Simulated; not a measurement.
# P: what a guessed cell relaxes into, part 2 of 3

Aim: relax a trial structure of P and see where it ends.

DFT PBE, scalar-relativistic, plane waves, PAW. Earlier steps stand in the parts before.

### Step 3. Coarse relaxation

The input, input.yaml:

```yaml
crystal:
  lattice:
    - [5.158604, 0.0, 0.0]
    - [-1.231487, 5.009454, 0.0]
    - [0.0, 0.0, 14.0]
  atoms:
    - { symbol: P, position: [0.80138418, 0.80138418, 0.5] }
    - { symbol: P, position: [0.19861582, 0.19861582, 0.5] }
    - { symbol: P, position: [0.5, 0.5, 0.5] }
  periodic: [true, true, false]
basis:
  ecutwfc: 420
kpoints:
  mp_grid: { grid: [4, 4, 1] }
hamiltonian:
  xc: pbe
scf:
  occupations: { method: gaussian, width: 0.1 }
  lower_state_search: "off"
output:
  forces: true
  stress: true
  eigenvalues: true
relax:
  adjacent_minimum: "off"
  f_tol: 0.04
  max_steps: 70
  cell: { stress_2d_tol: 0.16 }
```

Run with:

```sh
> dft run input.yaml --threads 1 --pin off --max-ram 2048MiB --backend cpu --events-out ev --progress --plain --runs-dir out
```

Standard output:

```text
Warning: crystal.periodic: the lattice vector that does not repeat stood 0.000° off the slab's normal, 14.000 Å along it as the deck builds it. The run solves the slab on a vector along the normal, 23.800 Å long, with every atom where it was (on the deck's vector they left 14.00 Å outside them, and the widest stretch free of ions among them is 0.00 Å). A fractional position that the run reports is one of the run's cell, which starts as this one, and not of the deck's: it goes into a deck with that cell's vectors. The slab on that cell runs as it stands in a deck that lists each atom with its symbol and moment, types crystal.periodic and leaves out crystal.checkpoint, crystal.saddle_side, crystal.structure_sha256, crystal.space_group, crystal.setting, crystal.reduce_to_primitive, crystal.supercell, crystal.defects and each atom's wyckoff. Where those keys changed the vectors of the plane, lay the indices of each lattice_plane and lattice_line anew on these rows. Along the normal they count this vector already. An outside_sphere can name other atoms there (type this run's as sites). In the order of the run's atom list the slab is: crystal.lattice: [[5.158604, 0.0, 0.0], [-1.231487, 5.009454, 0.0], [0.0, -0.0, 23.8]]; position: [0.8013841799999999, 0.80138418, 0.2941176470588235]; position: [0.19861582, 0.19861582, 0.2941176470588235]; position: [0.5, 0.5, 0.2941176470588235];
Warning: RAYON_NUM_THREADS=1 ignored (pool sized by the plan → 1); use --threads N
crystal.periodic: the lattice vector that does not repeat stood 0.000° off the slab's normal, 14.000 Å along it as the deck builds it. The run solves the slab on a vector along the normal, 23.800 Å long, with every atom where it was (on the deck's vector they left 14.00 Å outside them, and the widest stretch free of ions among them is 0.00 Å). A fractional position that the run reports is one of the run's cell, which starts as this one, and not of the deck's: it goes into a deck with that cell's vectors. The slab on that cell runs as it stands in a deck that lists each atom with its symbol and moment, types crystal.periodic and leaves out crystal.checkpoint, crystal.saddle_side, crystal.structure_sha256, crystal.space_group, crystal.setting, crystal.reduce_to_primitive, crystal.supercell, crystal.defects and each atom's wyckoff. Where those keys changed the vectors of the plane, lay the indices of each lattice_plane and lattice_line anew on these rows. Along the normal they count this vector already. An outside_sphere can name other atoms there (type this run's as sites). In the order of the run's atom list the slab is: crystal.lattice: [[5.158604, 0.0, 0.0], [-1.231487, 5.009454, 0.0], [0.0, -0.0, 23.8]]; position: [0.8013841799999999, 0.80138418, 0.2941176470588235]; position: [0.19861582, 0.19861582, 0.2941176470588235]; position: [0.5, 0.5, 0.2941176470588235];
Engine: dft, x86_64-unknown-linux-gnu
Pseudopotentials: kind: paw
Pseudopotential: P, paw, valence charge 5, recommended cutoff 420 eV (normal), P.paw
Functional definition: PBE
  parameter kappa = 0.804
  parameter beta = 0.06672455060314922
  exchange = pbe_x(kappa = kappa, mu = beta*pi^2/3)
  correlation = pbe_c(beta = beta)
Crystal: 3 atoms, lattice volume = 615.035 Å³
Basis set: ecut = 420 eV, 12045 PW (Γ), exchange–correlation on 72×72×320 points (8 copies of the dense FFT grid, shifted against one another)
Bands: 12, of which v1, the nominal top of the filled ones, is band 8 counted from 1 (7 counted from 0)
Symmetry: 8 space group operations
Space group: Cmmm (ITA 65), of the structure as read, at distance tolerance 8.5e-5 Å
k-points: 7 of 16
Non-local potential: P, projectors of the file, l = 0: 2, l = 1: 2, l = 2: 2
PAW form: soft (Blöchl's): semilocal exchange-correlation on the pseudo side does not see the compensation charge
PAW one-centre angular grid: P, 110 points (default); XC on 64 Gauss nodes
Initial density: superposition of atomic densities (neutral atoms: chi_scale 0, normalization atom), corrected by the library's trained network
Initial wavefunctions: pseudopotential atomic-orbital guess
Functional: x = pbe(κ = 0.804, μ = 0.2195149727645171), c = pbe(β = 0.06672455060314922)
SCF iter   1: F=—  HF=-2263.393481 eV  |F-HF|=—  |Δ(HF+E_count)|=         —  Δρ=1.71e-3  dr2=4.09e-2  ethr=1.77e-3  ⟨swp⟩=9.1  Hψ=830  notcnv=0
preconditioner: auto → LDOS  [insulator: Δε(μ)=0.197 eV  Ē_g=8.326 eV  σ=0.100 eV  W_gap=0.73  n_scr=30 (ndim 8)  ℏωp=5.8 eV  f_vac=0.800  D(μ)=2.34/eV (n_scr^D=6)  ε∞_Penn≈1.5  β→1.0]
SCF iter   2: F=—  HF=-2263.397510 eV  |F-HF|=—  |Δ(HF+E_count)|=   4.03e-3  Δρ=1.19e-3  dr2=1.72e-2  ethr=2.73e-4  ⟨swp⟩=3.0  Hψ=218  notcnv=0  defer=1
SCF iter   3: F=—  HF=-2263.394441 eV  |F-HF|=—  |Δ(HF+E_count)|=   3.07e-3  Δρ=2.41e-4  dr2=8.72e-4  ethr=1.15e-4  ⟨swp⟩=2.4  Hψ=144  notcnv=0  defer=1
SCF iter   4: F=—  HF=-2263.394437 eV  |F-HF|=—  |Δ(HF+E_count)|=   4.63e-6  Δρ=5.16e-5  dr2=2.92e-5  ethr=5.81e-6  ⟨swp⟩=2.6  Hψ=137  notcnv=0  defer=1
SCF iter   5: F=—  HF=-2263.394443 eV  |F-HF|=—  |Δ(HF+E_count)|=   6.29e-6  Δρ=7.82e-6  dr2=4.22e-7  ethr=1.95e-7  ⟨swp⟩=2.4  Hψ=142  notcnv=0  defer=1
iter 6 did not close the SCF: its close was put off until two iterations running show no level that it waits for move by more than its bar (scf_convergence_deferred on its scf_iter line)
SCF iter   6: F=-2263.394444 eV  HF=-2263.394444 eV  |F-HF|=4.82e-8  |Δ(HF+E_count)|=   6.52e-7  Δρ=1.60e-6  dr2=2.70e-8  ethr=6.67e-10  ⟨swp⟩=12.6  Hψ=616  notcnv=0
iter 7 did not close the SCF: its close was put off until two iterations running show no level that it waits for move by more than its bar (scf_convergence_deferred on its scf_iter line)
SCF iter   7: F=-2263.394444 eV  HF=-2263.394444 eV  |F-HF|=1.11e-8  |Δ(HF+E_count)|=   5.12e-8  Δρ=4.04e-7  dr2=1.12e-9  ethr=1.80e-10  ⟨swp⟩=3.3  Hψ=341  notcnv=0
SCF iter   8: F=-2263.394444 eV  HF=-2263.394444 eV  |F-HF|=1.57e-9  |Δ(HF+E_count)|=   9.72e-9  Δρ=1.31e-7  dr2=1.56e-10  ethr=7.44e-12  ⟨swp⟩=2.3  Hψ=285  notcnv=0
SCF 1 converged in 8 iterations: F = -2263.394444 eV  dr2 = 1.56e-10
relax step   1: F+E_penalty+E_count = -2263.39444385 eV  Δ(F+E_penalty+E_count) = +0.000e0 eV  max|allowed force component| = 1.484e0 eV/Å  Δτ_max = 0.0000 Å  P = +3.499 N/m  Ω = 615.035 Å³  fix = [c, alpha, beta]  reactions: c +0.000 N/m  (8 SCF iters, dr2 threshold 1.00e-7 eV, accepted)
[... from here on, the SCF cycles and remarks between the steps are left out ...]
relax step   2: F+E_penalty+E_count = -2263.62474173 eV  Δ(F+E_penalty+E_count) = -2.303e-1 eV  max|allowed force component| = 3.686e-2 eV/Å  Δτ_max = 0.0137 Å  P = +0.375 N/m  Ω = 633.610 Å³  energy of the carried Pulay correction = -2.161e-4 eV  fix = [c, alpha, beta]  reactions: c +0.000 N/m  (7 SCF iters, dr2 threshold 3.00e-7 eV, accepted)
relax step   3: F+E_penalty+E_count = -2263.63055326 eV  Δ(F+E_penalty+E_count) = -5.812e-3 eV  max|allowed force component| = 8.909e-2 eV/Å  Δτ_max = 0.0053 Å  P = +0.059 N/m  Ω = 636.295 Å³  energy of the carried Pulay correction = -2.468e-4 eV  fix = [c, alpha, beta]  reactions: c +0.000 N/m  (5 SCF iters, dr2 threshold 3.00e-7 eV, accepted)
relax step   4: F+E_penalty+E_count = -2263.64175691 eV  Δ(F+E_penalty+E_count) = -1.120e-2 eV  max|allowed force component| = 1.036e-1 eV/Å  Δτ_max = 0.0229 Å  P = -0.015 N/m  Ω = 634.268 Å³  energy of the carried Pulay correction = -2.236e-4 eV  fix = [c, alpha, beta]  reactions: c +0.000 N/m  (6 SCF iters, dr2 threshold 3.00e-7 eV, accepted)
relax step   5: F+E_penalty+E_count = -2263.73063538 eV  Δ(F+E_penalty+E_count) = -8.888e-2 eV  max|allowed force component| = 2.161e-1 eV/Å  Δτ_max = 0.1048 Å  P = +0.218 N/m  Ω = 626.785 Å³  energy of the carried Pulay correction = -1.374e-4 eV  fix = [c, alpha, beta]  reactions: c +0.000 N/m  (6 SCF iters, dr2 threshold 3.00e-7 eV, accepted)
relax step   6: F+E_penalty+E_count = -2263.78775691 eV  Δ(F+E_penalty+E_count) = -5.712e-2 eV  max|allowed force component| = 7.574e-2 eV/Å  Δτ_max = 0.0172 Å  P = -0.392 N/m  Ω = 621.019 Å³  energy of the carried Pulay correction = -7.033e-5 eV  fix = [c, alpha, beta]  reactions: c +0.000 N/m  (6 SCF iters, dr2 threshold 3.00e-7 eV, accepted)
relax step   7: F+E_penalty+E_count = -2263.86889668 eV  Δ(F+E_penalty+E_count) = -8.114e-2 eV  max|allowed force component| = 6.490e-2 eV/Å  Δτ_max = 0.0300 Å  P = -0.593 N/m  Ω = 611.784 Å³  energy of the carried Pulay correction = +3.849e-5 eV  fix = [c, alpha, beta]  reactions: c +0.000 N/m  (5 SCF iters, dr2 threshold 3.00e-7 eV, accepted)
relax step   8: F+E_penalty+E_count = -2264.02164850 eV  Δ(F+E_penalty+E_count) = -1.528e-1 eV  max|allowed force component| = 5.934e-2 eV/Å  Δτ_max = 0.0390 Å  P = -0.617 N/m  Ω = 590.125 Å³  energy of the carried Pulay correction = +3.002e-4 eV  fix = [c, alpha, beta]  reactions: c +0.000 N/m  (6 SCF iters, dr2 threshold 3.00e-7 eV, accepted)
relax step   9: F+E_penalty+E_count = -2264.13587726 eV  Δ(F+E_penalty+E_count) = -1.142e-1 eV  max|allowed force component| = 3.323e-2 eV/Å  Δτ_max = 0.0147 Å  P = -0.798 N/m  Ω = 570.744 Å³  energy of the carried Pulay correction = +5.426e-4 eV  fix = [c, alpha, beta]  reactions: c +0.000 N/m  (5 SCF iters, dr2 threshold 3.00e-7 eV, accepted)
relax step  10: F+E_penalty+E_count = -2264.26278394 eV  Δ(F+E_penalty+E_count) = -1.269e-1 eV  max|allowed force component| = 3.521e-3 eV/Å  Δτ_max = 0.0129 Å  P = -0.572 N/m  Ω = 540.768 Å³  energy of the carried Pulay correction = +9.335e-4 eV  fix = [c, alpha, beta]  reactions: c +0.000 N/m  (6 SCF iters, dr2 threshold 3.00e-7 eV, accepted)
relax step  11: F+E_penalty+E_count = -2264.32223459 eV  Δ(F+E_penalty+E_count) = -5.945e-2 eV  max|allowed force component| = 2.999e-2 eV/Å  Δτ_max = 0.0058 Å  P = +0.049 N/m  Ω = 508.594 Å³  energy of the carried Pulay correction = +1.376e-3 eV  fix = [c, alpha, beta]  reactions: c +0.000 N/m  (5 SCF iters, dr2 threshold 3.00e-7 eV, accepted)
relax step  12: F+E_penalty+E_count = -2264.33297967 eV  Δ(F+E_penalty+E_count) = -1.075e-2 eV  max|allowed force component| = 3.967e-2 eV/Å  Δτ_max = 0.0000 Å  P = +0.139 N/m  Ω = 508.594 Å³  fix = [c, alpha, beta]  reactions: c +0.000 N/m  stress off target by 3.18e-1 N/m on what of the cell is left free  SCF on the basis re-selected at this cell (its energy is not comparable with the rows above)  (5 SCF iters)
relax step  13: F+E_penalty+E_count = -2264.33531834 eV  Δ(F+E_penalty+E_count) = -2.339e-3 eV  max|allowed force component| = 1.767e-2 eV/Å  Δτ_max = 0.0150 Å  P = +0.080 N/m  Ω = 512.295 Å³  energy of the carried Pulay correction = -5.902e-5 eV  fix = [c, alpha, beta]  reactions: c +0.000 N/m  (5 SCF iters, dr2 threshold 2.53e-7 eV, accepted)
relax step  14: F+E_penalty+E_count = -2264.36552211 eV  Δ(F+E_penalty+E_count) = -3.020e-2 eV  max|allowed force component| = 7.200e-2 eV/Å  Δτ_max = 0.0728 Å  P = +0.218 N/m  Ω = 523.975 Å³  energy of the carried Pulay correction = -2.520e-4 eV  fix = [c, alpha, beta]  reactions: c +0.000 N/m  (6 SCF iters, dr2 threshold 1.33e-7 eV, accepted)
relax step  15: F+E_penalty+E_count = -2264.44771222 eV  Δ(F+E_penalty+E_count) = -8.219e-2 eV  max|allowed force component| = 7.130e-2 eV/Å  Δτ_max = 0.0507 Å  P = +0.258 N/m  Ω = 520.760 Å³  energy of the carried Pulay correction = -2.447e-4 eV  fix = [c, alpha, beta]  reactions: c +0.000 N/m  (6 SCF iters, dr2 threshold 3.00e-7 eV, accepted)
relax step  16: F+E_penalty+E_count = -2264.32941497 eV  Δ(F+E_penalty+E_count) = +1.183e-1 eV  max|allowed force component| = 1.777e0 eV/Å  Δτ_max = 0.1150 Å  P = +3.331 N/m  Ω = 528.965 Å³  energy of the carried Pulay correction = -3.888e-4 eV  fix = [c, alpha, beta]  (6 SCF iters, dr2 threshold 3.00e-7 eV, rejected (line search))
relax step  17: F+E_penalty+E_count = -2264.47433342 eV  Δ(F+E_penalty+E_count) = -2.662e-2 eV  max|allowed force component| = 1.227e-1 eV/Å  Δτ_max = 0.0233 Å  P = +0.223 N/m  Ω = 522.582 Å³  energy of the carried Pulay correction = -2.861e-4 eV  fix = [c, alpha, beta]  reactions: c +0.000 N/m  (8 SCF iters, accepted)
relax step  18: F+E_penalty+E_count = -2264.49864238 eV  Δ(F+E_penalty+E_count) = -2.431e-2 eV  max|allowed force component| = 1.943e-2 eV/Å  Δτ_max = 0.0298 Å  P = +0.301 N/m  Ω = 528.918 Å³  energy of the carried Pulay correction = -3.875e-4 eV  fix = [c, alpha, beta]  reactions: c +0.000 N/m  (5 SCF iters, dr2 threshold 3.00e-7 eV, accepted)
relax step  19: F+E_penalty+E_count = -2264.54075706 eV  Δ(F+E_penalty+E_count) = -4.211e-2 eV  max|allowed force component| = 1.029e-1 eV/Å  Δτ_max = 0.0399 Å  P = +0.115 N/m  Ω = 534.195 Å³  energy of the carried Pulay correction = -4.829e-4 eV  fix = [c, alpha, beta]  reactions: c +0.000 N/m  (7 SCF iters, dr2 threshold 3.00e-7 eV, accepted)
relax step  20: F+E_penalty+E_count = -2264.64649641 eV  Δ(F+E_penalty+E_count) = -1.057e-1 eV  max|allowed force component| = 3.575e-1 eV/Å  Δτ_max = 0.0467 Å  P = -0.088 N/m  Ω = 528.414 Å³  energy of the carried Pulay correction = -4.405e-4 eV  fix = [c, alpha, beta]  reactions: c +0.000 N/m  (7 SCF iters, dr2 threshold 3.00e-7 eV, accepted)
relax step  21: F+E_penalty+E_count = -2264.61997766 eV  Δ(F+E_penalty+E_count) = +2.652e-2 eV  max|allowed force component| = 9.297e-2 eV/Å  Δτ_max = 0.0048 Å  P = +0.614 N/m  Ω = 496.593 Å³  energy of the carried Pulay correction = -2.365e-5 eV  fix = [c, alpha, beta]  (7 SCF iters, dr2 threshold 3.00e-7 eV, rejected (line search))
relax step  22: F+E_penalty+E_count = -2264.68221534 eV  Δ(F+E_penalty+E_count) = -3.572e-2 eV  max|allowed force component| = 3.338e-1 eV/Å  Δτ_max = 0.0467 Å  P = -0.760 N/m  Ω = 508.588 Å³  energy of the carried Pulay correction = -1.618e-4 eV  fix = [c, alpha, beta]  reactions: c +0.000 N/m  (10 SCF iters, accepted)
relax step  23: F+E_penalty+E_count = -2264.69609716 eV  Δ(F+E_penalty+E_count) = -1.388e-2 eV  max|allowed force component| = 1.642e-2 eV/Å  Δτ_max = 0.0281 Å  P = -0.054 N/m  Ω = 505.285 Å³  energy of the carried Pulay correction = -1.271e-4 eV  fix = [c, alpha, beta]  reactions: c +0.000 N/m  (7 SCF iters, dr2 threshold 3.00e-7 eV, accepted)
relax step  24: F+E_penalty+E_count = -2264.69713073 eV  Δ(F+E_penalty+E_count) = -1.034e-3 eV  max|allowed force component| = 1.191e-2 eV/Å  Δτ_max = 0.0154 Å  P = +0.166 N/m  Ω = 500.439 Å³  energy of the carried Pulay correction = -4.632e-5 eV  fix = [c, alpha, beta]  reactions: c +0.000 N/m  (6 SCF iters, dr2 threshold 2.06e-7 eV, accepted)
relax step  25: F+E_penalty+E_count = -2264.69822606 eV  Δ(F+E_penalty+E_count) = -1.095e-3 eV  max|allowed force component| = 3.681e-3 eV/Å  Δτ_max = 0.0072 Å  P = -0.003 N/m  Ω = 503.835 Å³  energy of the carried Pulay correction = -1.001e-4 eV  fix = [c, alpha, beta]  reactions: c +0.000 N/m  (5 SCF iters, dr2 threshold 2.69e-7 eV, accepted)
relax step  26: F+E_penalty+E_count = -2264.71521316 eV  Δ(F+E_penalty+E_count) = -1.699e-2 eV  max|allowed force component| = 1.663e-2 eV/Å  Δτ_max = 0.0000 Å  P = +0.131 N/m  Ω = 503.835 Å³  fix = [c, alpha, beta]  reactions: c +0.000 N/m  stress off target by 2.66e-1 N/m on what of the cell is left free  SCF on the basis re-selected at this cell (its energy is not comparable with the rows above)  (6 SCF iters)
relax step  27: F+E_penalty+E_count = -2264.71587487 eV  Δ(F+E_penalty+E_count) = -6.617e-4 eV  max|allowed force component| = 1.279e-4 eV/Å  Δτ_max = 0.0044 Å  P = +0.015 N/m  Ω = 505.889 Å³  energy of the carried Pulay correction = -3.521e-5 eV  fix = [c, alpha, beta]  reactions: c +0.000 N/m  (5 SCF iters, dr2 threshold 1.77e-7 eV, accepted)
relax step  28: F+E_penalty+E_count = -2264.71591632 eV  Δ(F+E_penalty+E_count) = -4.145e-5 eV  max|allowed force component| = 1.409e-4 eV/Å  Δτ_max = 0.0000 Å  P = +0.016 N/m  Ω = 505.889 Å³  fix = [c, alpha, beta]  reactions: c +0.000 N/m  stress off target by 2.18e-2 N/m on what of the cell is left free  SCF on the basis re-selected at this cell (its energy is not comparable with the rows above)  (5 SCF iters)
basis re-selected at this cell: Δ(F+E_penalty+E_count) = -4.145e-5 eV, ΔP = +0.001 N/m vs the last step (what re-selecting the basis moved, of the pressure what is left beyond the Pulay correction that the steps carried, after the strain that the cell walked since its last selection, with what the two solves' SCF thresholds leave and, on support functions, any second-order correction that the steps lacked; it is no measure of the basis error at this ecutwfc). This SCF's stress stands 2.18e-2 N/m from its target on what of the cell is left free (relax.cell.stress_2d_tol is 1.60e-1 N/m) and its largest allowed force component is 1.41e-4 eV/Å (relax.f_tol is 4.00e-2 eV/Å): within both
SCF converged after 5 iterations
Free energy (F): -2264.715916 eV
Harris-Foulkes:  -2264.715916 eV  (|F-HF|=2.16e-9)
Internal energy: -2264.701791 eV  (E = F + TS)
E sigma→0 (E₀):  -2264.708854 eV
Entropy (-TS):   -0.014125 eV (-4.708 meV/atom)
Fermi energy:    -5.149752 eV
--- Per-component energies (eV) ---
  E_band       = -163.976850
  E_kinetic    = 206.770452
  E_local      = -5303.543400  (includes V_loc(G=0)·N_el)
  E_nonlocal   = 101.741318
  E_hartree    = 2515.632769
  E_xc         = -181.090882
  E_vxc        = -177.628448  (∫ρ·V_xc dr)
  E_paw        = -1707.978475  (= ΣΔE_a)
  E_vpaw       = -22.582296  (= ΣTr[D̂ρ^β])
  E_aug_tail   = 0.000010  (compensation charges beyond the density's cutoff)
  E_ewald      = 2103.766416
  E_smearing   = -0.014125  (= −TS)
  E_closure    = 0.000000  (closes the sum)
  Σ components = -2264.715916   (vs F -2264.715916, Δ=0.00e0)
--- Forces (eV/Å), atoms counted from 1 ---
  atom   1  P      0.00011045     0.00014089     0.00000000
  atom   2  P     -0.00011045    -0.00014089     0.00000000
  atom   3  P      0.00000000    -0.00000000     0.00000000
  max |Σ_I F_I| component: 1.26e-29 eV/Å
--- 2D stress c σ (N/m, compression-positive) ---
        0.014627       0.005589       0.000000
        0.005589       0.017375       0.000000
        0.000000       0.000000       0.000000
  P = ½ c Tr σ = 0.0160 N/m
--- Band table (eV; the first three rows and the last of 7) ---
  k-point 0: bands = ["-19.0219", "-14.3691", "-13.0646", "-10.3533", "-8.8424", "-8.4003", "-6.7522", "-4.1779", "-3.8876", "-3.4515", "-1.0954", "-0.2372"]
  k-point 1: bands = ["-18.6965", "-15.5062", "-12.8105", "-10.5133", "-8.5049", "-6.7040", "-6.6511", "-5.4056", "-3.5827", "-2.8662", "-0.7529", "0.1745"]
  k-point 2: bands = ["-18.1650", "-16.5291", "-12.9158", "-10.4314", "-7.9369", "-6.4389", "-5.9371", "-4.4501", "-3.6443", "-2.9818", "-2.6570", "0.3368"]
  k-point 6: bands = ["-17.8285", "-17.4225", "-10.8129", "-9.9825", "-8.7903", "-7.7136", "-7.2310", "-4.3958", "-3.7695", "-2.2173", "-1.7089", "0.2551"]
--- Relaxed structure (25 steps of the walk, 23 accepted, 3 SCFs on fresh bases) ---
  F+E_penalty+E_count = -2264.71591632 eV   max|allowed force component| = 1.409e-4 eV/Å   (the final SCF, on the basis selected at the relaxed cell)
  cell:  # Å, volume = 505.8889 Å³
    - [4.642650010239264, 2.125235599916358, 0.0]
    - [0.9554732318690671, 5.015764784747005, 0.0]
    - [0.0, 0.0, 23.8]
  atoms:
    - { symbol: P, position: [0.7237054892017795, 0.72370548920178, 0.29411764705882354] }
    - { symbol: P, position: [0.27629451079822026, 0.2762945107982202, 0.29411764705882354] }
    - { symbol: P, position: [0.49999999999999994, 0.49999999999999994, 0.29411764705882354] }
```

Run time: 71 s. Hardware: 1 thread of Intel Xeon 6975P-C (Granite Rapids), shared host; peak memory 0.6 GiB.

The steps of the relaxation:

```
step  energy from step 1 (eV/cell)  largest force component (eV/Å)  area (Å²)
   1                        0.0000                          1.4844     25.842
   2                       -0.2303                          0.0369     26.622
   3                       -0.2361                          0.0891     26.735
   4                       -0.2473                          0.1036     26.650
   5                       -0.3362                          0.2161     26.335
   6                       -0.3933                          0.0757     26.093
   7                       -0.4745                          0.0649     25.705
   8                       -0.6272                          0.0593     24.795
   9                       -0.7414                          0.0332     23.981
  10                       -0.8683                          0.0035     22.721
  11                       -0.9278                          0.0300     21.369
  12                       -0.9385                          0.0397     21.369
  13                       -0.9409                          0.0177     21.525
  14                       -0.9711                          0.0720     22.016
  15                       -1.0533                          0.0713     21.881
  16                       -0.9350                          1.7769     22.225
  17                       -1.0799                          0.1227     21.957
  18                       -1.1042                          0.0194     22.223
  19                       -1.1463                          0.1029     22.445
  20                       -1.2521                          0.3575     22.202
  21                       -1.2255                          0.0930     20.865
  22                       -1.2878                          0.3338     21.369
  23                       -1.3017                          0.0164     21.230
  24                       -1.3027                          0.0119     21.027
  25                       -1.3038                          0.0037     21.170
  26                       -1.3208                          0.0166     21.170
  27                       -1.3214                          0.0001     21.256
  28                       -1.3215                          0.0001     21.256
```

Step 1 is the start. The plane-wave basis is chosen anew at steps 12, 26, 28, where the geometry repeats and the energy can jump. Not accepted: steps 16, 21. The program itself set the box along c to 23.8 Å, to cut off the images.

|  | before | after |
| --- | --- | --- |
| a (Å) | 5.159 | 5.106 |
| b (Å) | 5.159 | 5.106 |
| γ (°) | 103.8 | 54.6 |
| area (Å²/atom) | 8.61 | 7.09 |
| thickness between outermost nuclei (Å) | 0.00 | 0.00 |
| shortest distance (Å) | 1.918 | 2.030 |
| layer group | cmmm (No. 47) | cmmm (No. 47) |

(Part 2 of 3 ends here.)
